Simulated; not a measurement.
# AlGeNH (quartet): relaxing a cheap start

The runs use an electronic-structure code, Gaussian basis; UKS PBE0/def2-TZVP.

### Step 1. The starting structure

4 atoms, charge 0, spin multiplicity 4.

Atoms are counted from 1 here; the program's logs count them from 0.

Bond lengths: Al1–N2 1.787 Å, Al1–H4 1.610 Å, N2–Ge3 1.874 Å. Angles: N2–Al1–H4 125.2°, Al1–N2–Ge3 176.9°.

Geometry (Å):

```xyz
4
AlGeHN
Al   -1.1255   -0.3663   -0.0020
N     0.6619   -0.3475   -0.0020
Ge    2.5321   -0.2249   -0.0005
H    -2.0686    0.9387    0.0045
```

The start was built by rule and, where that kept it together, relaxed with GFN2-xTB. Sticks and bond lists go by distance. No spin-orbit coupling is included. 

### Step 2. The run

in.yaml

```yaml
crystal:
  periodic: [false, false, false]
  atoms:
    - {symbol: Al, position_ang: [-1.125455, -0.366324, -0.002007]}
    - {symbol: N, position_ang: [0.661892, -0.347489, -0.001962]}
    - {symbol: Ge, position_ang: [2.532114, -0.224926, -0.000520]}
    - {symbol: H, position_ang: [-2.068551, 0.938738, 0.004488]}
basis:
  gaussian: {orbitals: def2-TZVP}
magnetization: {spin_polarized: true, initial_magnetization: 3}
hamiltonian: {xc: pbe0}
relax: {f_tol: 0.004, max_steps: 80}
```

Command:

```console
> dft run in.yaml --threads 1 --pin off --events-out ev --progress --plain --max-ram 2176MiB
```

Q: Estimate wall time and peak memory on 1 thread of Intel Xeon Platinum 8488C, shared host.

About 3.7 min, with a peak of 0.47 GiB.
